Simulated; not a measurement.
# MnPd2: the cost of one run

Computed with an electronic-structure code (DFT PBE, scalar-relativistic, plane waves, PAW, unless a step's input says otherwise).

## 1. Starting point

Symmetry: Pnma, No. 62, orthorhombic system. The conventional cell has a = 5.539 Å, b = 4.035 Å, c = 8.241 Å, α = 90.00°, β = 90.00°, γ = 90.00°. Around Mn (site symmetry m) lie 10 Pd at 2.68 to 2.83 Å and 2 Mn at 3.07 Å. Pd (site symmetry m) has 5 Mn at 2.71 to 2.82 Å and 7 Pd at 2.82 to 2.87 Å as nearest neighbours. Pd (site symmetry m) has 5 Mn at 2.68 to 2.83 Å and 7 Pd at 2.78 to 2.87 Å as nearest neighbours.

Structure file:

```cif
data_structure
_symmetry_space_group_name_H-M 'P 1'
_symmetry_Int_Tables_number 1
_cell_length_a 5.5387
_cell_length_b 4.0350
_cell_length_c 8.2413
_cell_angle_alpha 90.000
_cell_angle_beta 90.000
_cell_angle_gamma 90.000
_cell_volume 184.18
loop_
_atom_site_label
_atom_site_type_symbol
_atom_site_fract_x
_atom_site_fract_y
_atom_site_fract_z
_atom_site_occupancy
Mn1 Mn 0.15168 0.25000 0.90352 1
Mn2 Mn 0.65168 0.25000 0.59648 1
Mn3 Mn 0.84832 0.75000 0.09648 1
Mn4 Mn 0.34832 0.75000 0.40352 1
Pd1 Pd 0.14438 0.25000 0.57501 1
Pd2 Pd 0.64438 0.25000 0.92499 1
Pd3 Pd 0.85562 0.75000 0.42499 1
Pd4 Pd 0.35562 0.75000 0.07501 1
Pd5 Pd 0.09063 0.25000 0.23519 1
Pd6 Pd 0.59063 0.25000 0.26481 1
Pd7 Pd 0.90937 0.75000 0.76481 1
Pd8 Pd 0.40937 0.75000 0.73519 1
```

(A quick probe on a coarse mesh, which set the mesh and smearing, is not shown.)

## 3. Relaxing cell and atoms

Contents of input.yaml:

```yaml
crystal:
  lattice:
    - [5.538719, 0.0, 0.0]
    - [0.0, 4.03499, 0.0]
    - [0.0, 0.0, 8.241271]
  atoms:
    - { symbol: Mn, position: [0.151683, 0.25, 0.903524], spin: 4.39 }
    - { symbol: Mn, position: [0.651683, 0.25, 0.596476], spin: 4.39 }
    - { symbol: Mn, position: [0.848317, 0.75, 0.096476], spin: 4.39 }
    - { symbol: Mn, position: [0.348317, 0.75, 0.403524], spin: 4.39 }
    - { symbol: Pd, position: [0.144382, 0.25, 0.575013], spin: 0.3 }
    - { symbol: Pd, position: [0.644382, 0.25, 0.924987], spin: 0.3 }
    - { symbol: Pd, position: [0.855618, 0.75, 0.424987], spin: 0.3 }
    - { symbol: Pd, position: [0.355618, 0.75, 0.075013], spin: 0.3 }
    - { symbol: Pd, position: [0.090628, 0.25, 0.235194], spin: 0.32 }
    - { symbol: Pd, position: [0.590628, 0.25, 0.264806], spin: 0.32 }
    - { symbol: Pd, position: [0.909372, 0.75, 0.764806], spin: 0.32 }
    - { symbol: Pd, position: [0.409372, 0.75, 0.735194], spin: 0.32 }
basis:
  ecutwfc: 420
kpoints:
  mp_grid: { grid: [8, 10, 6] }
hamiltonian:
  xc: pbe
scf:
  occupations: { method: gaussian, width: 0.1 }
output:
  forces: true
  stress: true
  eigenvalues: true
  populations: true
magnetization:
  spin_polarized: true
relax:
  adjacent_minimum: "off"
  f_tol: 0.01
  max_steps: 80
  cell: { stress_tol: 0.05 }
```

The run is started by

```console
> dft run input.yaml --threads 4 --pin off --max-ram 10240MiB --backend cpu --events-out ev --progress --plain --runs-dir out
```

What time and memory should one allow on 4 threads of Intel Xeon 6975P-C (Granite Rapids), shared host?

About 12 min, with a peak of 3.9 GiB.
